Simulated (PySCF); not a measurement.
# SnSb: changing the method, part 2 of 2

PySCF 2.14.0; each run moves one setting of the base script, with the edits that it forces.

## Step 4: MP2 (UHF)

Run 2 changes step after the SCF: none → mp2; SCF type: UKS → UHF; functional: mn15l → none (Hartree–Fock); frozen orbitals: none → 36.

input.py

```python
from pyscf import gto, scf, mp

mol = gto.M(
    atom='Sn 0 0 0; Sb 0 0 2.715',
    basis='sto-3g',
    charge=0,
    spin=1,
    verbose=4,
)
mf = scf.UHF(mol)
mf.kernel()
mp.MP2(mf, frozen=36).kernel()
mf.dip_moment()
print('orbital energies (hartree):', [e[max(0, n-3):n+3].round(4) for e, n in zip(mf.mo_energy, mol.nelec)])
```

The run is started by

```sh
OMP_NUM_THREADS=1 python input.py
```

The program printed:

```text
[... 20 set-up lines left out, the same as in an earlier log ...]
******** <class 'pyscf.scf.uhf.UHF'> ********
method = UHF
[... 14 set-up lines left out, the same as in an earlier log ...]
init E= -12178.8189176908
[... the frontier-level lines of each cycle are left out ...]

cycle= 1 E= -12214.5499040949  delta_E= -35.7  |g|= 0.23  |ddm|= 1.75
cycle= 2 E= -12214.5733303047  delta_E= -0.0234  |g|= 0.141  |ddm|= 0.86
cycle= 3 E= -12214.5994685051  delta_E= -0.0261  |g|= 0.0377  |ddm|= 0.475
cycle= 4 E= -12214.6022689391  delta_E= -0.0028  |g|= 0.0138  |ddm|= 0.124
cycle= 5 E= -12214.603721834  delta_E= -0.00145  |g|= 0.0153  |ddm|= 0.0898
cycle= 6 E= -12214.6014993582  delta_E= 0.00222  |g|= 0.0113  |ddm|= 0.155
cycle= 7 E= -12214.6012108566  delta_E= 0.000289  |g|= 0.00675  |ddm|= 0.166
cycle= 8 E= -12214.6016965912  delta_E= -0.000486  |g|= 0.00469  |ddm|= 0.0899
cycle= 9 E= -12214.6019892374  delta_E= -0.000293  |g|= 0.000991  |ddm|= 0.119
cycle= 10 E= -12214.6019843707  delta_E= 4.87e-06  |g|= 0.000581  |ddm|= 0.0208
cycle= 11 E= -12214.6019859733  delta_E= -1.6e-06  |g|= 0.000407  |ddm|= 0.0215
cycle= 12 E= -12214.6019877372  delta_E= -1.76e-06  |g|= 8.29e-05  |ddm|= 0.007
cycle= 13 E= -12214.6019877742  delta_E= -3.69e-08  |g|= 3.96e-05  |ddm|= 0.00239
cycle= 14 E= -12214.6019877923  delta_E= -1.82e-08  |g|= 2.01e-05  |ddm|= 0.00107
cycle= 15 E= -12214.6019877936  delta_E= -1.27e-09  |g|= 3.51e-06  |ddm|= 0.000237
cycle= 16 E= -12214.6019877936  delta_E= -3.82e-11  |g|= 9.2e-08  |ddm|= 3.83e-05
Extra cycle  E= -12214.6019877936  delta_E= -7.28e-12  |g|= 5.96e-08  |ddm|= 4.01e-07
converged SCF energy = -12214.6019877936  <S^2> = 0.76786895  2S+1 = 2.0177898

******** <class 'pyscf.mp.ump2.UMP2'> ********
nocc = (np.int64(15), np.int64(14)), nmo = (18, 18)
frozen orbitals 36
E(UMP2) = -12214.6626091524  E_corr = -0.0606213587647795
E(SCS-UMP2) = -12214.6641266145  E_corr = -0.062138820808089
E_corr(same-spin) = -0.0122386265880536
E_corr(oppo-spin) = -0.048382732176726
Dipole moment(X, Y, Z, Debye):  0.00000, -0.00000, -3.10645
orbital energies (hartree): [array([-0.1827, -0.1663, -0.1299,  0.1477,  0.1483,  0.3608]), array([-0.2905, -0.1528, -0.1218,  0.1248,  0.1655,  0.2301])]
```

Wall time 2.1 s (1 thread of Arm Neoverse N1, shared host).

Outcome: E(SCF) = -12214.601988 Eh, E(MP2) − E(SCF) = -0.06062 Eh, ⟨S²⟩ = 0.768, μ = 3.11 D (of the SCF density).

## Step 5: Lc_wpbe

Run 3 changes functional: mn15l → lc_wpbe.

input.py

```python
from pyscf import gto, dft

mol = gto.M(
    atom='Sn 0 0 0; Sb 0 0 2.715',
    basis='sto-3g',
    charge=0,
    spin=1,
    verbose=4,
)
mf = dft.UKS(mol, xc='lc_wpbe')
mf.kernel()
mf.dip_moment()
print('orbital energies (hartree):', [e[max(0, n-3):n+3].round(4) for e, n in zip(mf.mo_energy, mol.nelec)])
```

The run is started by

```sh
OMP_NUM_THREADS=1 python input.py
```

The program printed:

```text
[... 37 set-up lines left out, the same as in an earlier log ...]
XC functionals = lc_wpbe
    O. A. Vydrov and G. E. Scuseria.,  J. Chem. Phys. 125, 234109 (2006)
[... 11 set-up lines left out, the same as in an earlier log ...]
init E= -12182.7026869668
[... the frontier-level lines of each cycle are left out ...]

cycle= 1 E= -12217.3639319775  delta_E= -34.7  |g|= 0.252  |ddm|= 1.76
cycle= 2 E= -12217.3725189817  delta_E= -0.00859  |g|= 0.199  |ddm|= 1.02
cycle= 3 E= -12217.4210736698  delta_E= -0.0486  |g|= 0.0454  |ddm|= 0.631
cycle= 4 E= -12217.4242854641  delta_E= -0.00321  |g|= 0.00775  |ddm|= 0.136
cycle= 5 E= -12217.4247753677  delta_E= -0.00049  |g|= 0.00705  |ddm|= 0.0607
cycle= 6 E= -12217.4250819253  delta_E= -0.000307  |g|= 0.00726  |ddm|= 0.038
cycle= 7 E= -12217.4247812714  delta_E= 0.000301  |g|= 0.00659  |ddm|= 0.0413
cycle= 8 E= -12217.424156369  delta_E= 0.000625  |g|= 0.00451  |ddm|= 0.205
cycle= 9 E= -12217.4242860374  delta_E= -0.00013  |g|= 0.00172  |ddm|= 0.0991
cycle= 10 E= -12217.4242917988  delta_E= -5.76e-06  |g|= 0.000221  |ddm|= 0.0246
cycle= 11 E= -12217.4242911382  delta_E= 6.61e-07  |g|= 0.000197  |ddm|= 0.00728
cycle= 12 E= -12217.4242911974  delta_E= -5.92e-08  |g|= 5.88e-05  |ddm|= 0.00249
cycle= 13 E= -12217.4242912084  delta_E= -1.1e-08  |g|= 6.44e-06  |ddm|= 0.000641
cycle= 14 E= -12217.4242912085  delta_E= -9.82e-11  |g|= 2.35e-06  |ddm|= 3.64e-05
Extra cycle  E= -12217.4242912085  delta_E= -7.28e-12  |g|= 1.96e-06  |ddm|= 1.23e-05
converged SCF energy = -12217.4242912085  <S^2> = 0.76936936  2S+1 = 2.0192765
Dipole moment(X, Y, Z, Debye):  0.00000, -0.00000, -2.77085
orbital energies (hartree): [array([-0.2063, -0.1943, -0.1681,  0.0923,  0.0995,  0.2936]), array([-0.319 , -0.1853, -0.1639,  0.0639,  0.1129,  0.1563])]
```

It took 14 s on 1 thread of Arm Neoverse N1, shared host.

Outcome: E(SCF) = -12217.424291 Eh, 14 cycles, ⟨S²⟩ = 0.769, μ = 2.77 D.

## Step 6: Scan

Run 4 changes functional: mn15l → scan.

input.py

```python
from pyscf import gto, dft

mol = gto.M(
    atom='Sn 0 0 0; Sb 0 0 2.715',
    basis='sto-3g',
    charge=0,
    spin=1,
    verbose=4,
)
mf = dft.UKS(mol, xc='scan')
mf.kernel()
mf.dip_moment()
print('orbital energies (hartree):', [e[max(0, n-3):n+3].round(4) for e, n in zip(mf.mo_energy, mol.nelec)])
```

The run is started by

```sh
OMP_NUM_THREADS=1 python input.py
```

The program printed, cut to the lines that bear on the results:

```text
[... 37 set-up lines left out, the same as in an earlier log ...]
XC functionals = scan
    J. Sun, A. Ruzsinszky, and J. P. Perdew.,  Phys. Rev. Lett. 115, 036402 (2015)
    J. Sun, A. Ruzsinszky, and J. P. Perdew.,  Phys. Rev. Lett. 115, 036402 (2015)
[... 11 set-up lines left out, the same as in an earlier log ...]
init E= -12185.3860621967
[... the frontier-level lines of each cycle are left out ...]

cycle= 1 E= -12219.7141439835  delta_E= -34.3  |g|= 0.231  |ddm|= 1.77
cycle= 2 E= -12218.6522273532  delta_E= 1.06  |g|= 0.805  |ddm|= 2.63
cycle= 3 E= -12219.7504502158  delta_E= -1.1  |g|= 0.0914  |ddm|= 2.54
cycle= 4 E= -12219.7608349582  delta_E= -0.0104  |g|= 0.0402  |ddm|= 0.374
cycle= 5 E= -12219.7630878572  delta_E= -0.00225  |g|= 0.00357  |ddm|= 0.107
cycle= 6 E= -12219.7631565729  delta_E= -6.87e-05  |g|= 0.00171  |ddm|= 0.0338
cycle= 7 E= -12219.7632215062  delta_E= -6.49e-05  |g|= 0.00133  |ddm|= 0.0493
cycle= 8 E= -12219.7632757264  delta_E= -5.42e-05  |g|= 0.00157  |ddm|= 0.112
cycle= 9 E= -12219.763279255  delta_E= -3.53e-06  |g|= 0.000486  |ddm|= 0.0233
cycle= 10 E= -12219.7632815296  delta_E= -2.27e-06  |g|= 7.29e-05  |ddm|= 0.0165
[... 11 lines of further cycles left out ...]
cycle= 22 E= -12219.763296973  delta_E= -1.72e-06  |g|= 3.51e-05  |ddm|= 0.0387
cycle= 23 E= -12219.7632971145  delta_E= -1.41e-07  |g|= 2.82e-05  |ddm|= 0.00516
cycle= 24 E= -12219.7632971983  delta_E= -8.38e-08  |g|= 1.88e-05  |ddm|= 0.0347
cycle= 25 E= -12219.7632972552  delta_E= -5.7e-08  |g|= 1.57e-05  |ddm|= 0.00322
cycle= 26 E= -12219.7632972722  delta_E= -1.7e-08  |g|= 1.43e-05  |ddm|= 0.00111
cycle= 27 E= -12219.7632972982  delta_E= -2.6e-08  |g|= 1.56e-05  |ddm|= 0.0202
cycle= 28 E= -12219.7632973175  delta_E= -1.93e-08  |g|= 1.29e-05  |ddm|= 0.00176
cycle= 29 E= -12219.7632973455  delta_E= -2.8e-08  |g|= 6.15e-06  |ddm|= 0.0108
cycle= 30 E= -12219.7632973538  delta_E= -8.3e-09  |g|= 5.63e-07  |ddm|= 0.00368
cycle= 31 E= -12219.7632973538  delta_E= -2.73e-11  |g|= 1.2e-07  |ddm|= 0.000141
Extra cycle  E= -12219.7632973538  delta_E= -3.64e-12  |g|= 3.43e-07  |ddm|= 3.95e-06
converged SCF energy = -12219.7632973538  <S^2> = 0.82210514  2S+1 = 2.0708502
Dipole moment(X, Y, Z, Debye):  0.00000,  0.00000, -1.95214
orbital energies (hartree): [array([-0.104 , -0.0832, -0.0781, -0.0003,  0.0249,  0.1959]), array([-0.1884, -0.0738, -0.0635, -0.0512,  0.0247,  0.0358])]
```

Wall time 22 s (1 thread of Arm Neoverse N1, shared host).

Result: E(SCF) = -12219.763297 Eh, ⟨S²⟩ = 0.822, μ = 1.95 D.

## Step 7: Comparison

The summary covers parts 1 to 2.

| run | E(SCF) (hartree) | from base (eV) | cycles | gap, α spin (eV) | SCF dipole (D) | after the SCF |
| --- | --- | --- | --- | --- | --- | --- |
| base | -12211.686281 | 0 | 11 | 2.43 | 2.08 | n/a |
| population analysis | -12211.686281 | 0.0000 | 11 | 2.43 | 2.08 | n/a |
| MP2 (UHF) | -12214.601988 | not comparable | 16 | 7.55 | 3.11 | MP2 correlation -1.650 eV, core frozen |
| lc_wpbe | -12217.424291 | not comparable | 14 | 7.09 | 2.77 | n/a |
| scan | -12219.763297 | not comparable | 31 | 2.12 | 1.95 | n/a |

Wall time on 1 thread of Arm Neoverse N1, shared host, start-up included: base 9.9 s; population analysis 11 s; MP2 (UHF) 2.1 s; lc_wpbe 14 s; scan 22 s.

**Reading.** A lower total energy from another functional means nothing by itself.
